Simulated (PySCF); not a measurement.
# C5H13OPSi2: the cost of one run

Computed with PySCF 2.14.0 and routines of our own; the level stands in each step. Atoms count from 0.

### Step 1. The starting structure

22 atoms, charge 1, multiplicity 2; geometry from: GFN2-xTB.

### Step 2. Open-shell or spin-flip excitations: unrestricted TDA BHandHLYP/def2-SVP

The job: settings as JSON, then the geometry in Å.

```
{"job": {"kind": "uabs", "xc": "BHandHLYP", "basis": "def2-SVP", "nstates": 10, "tda": true}, "charge": 1, "multiplicity": 2}
O      2.074911     0.618329    -0.998401
C      3.137112     0.615323    -0.335688
C      3.052511     0.397115     1.064423
C      1.786909     0.178090     1.484720
Si     0.550012     0.279375     0.047425
P      0.315891    -1.192212    -1.767724
C     -1.060538    -0.531966     0.923044
C     -2.277748    -0.627704     0.069209
Si    -2.901228     0.993479    -0.795160
H      4.082703     0.747658    -0.855647
H      3.934439     0.396256     1.681870
H      1.568042    -0.028184     2.519308
H      0.116673     1.646183    -0.251228
H      0.327123    -2.405330    -1.073723
H      1.599105    -1.373642    -2.266647
H     -1.229626     0.129157     1.767710
H     -0.743742    -1.507833     1.284996
H     -2.168546    -1.427726    -0.666211
H     -3.114836    -0.909225     0.713581
H     -1.998168     1.217409    -1.929091
H     -2.784223     2.051494     0.208288
H     -4.277187     0.753341    -1.211262
```

Method: unrestricted TDA BHandHLYP/def2-SVP, vertical, gas phase, core orbitals frozen in the response.

On the command line:

```
$ OMP_NUM_THREADS=1 python excited_run.py task.json out
```

One launch serves the whole session: the jobs run in the order shown.

**Question.** How long does this first job take on 1 thread of Arm Neoverse V2, shared host, and how much memory does it need?

About 1.8 min, with a peak of 0.85 GiB.
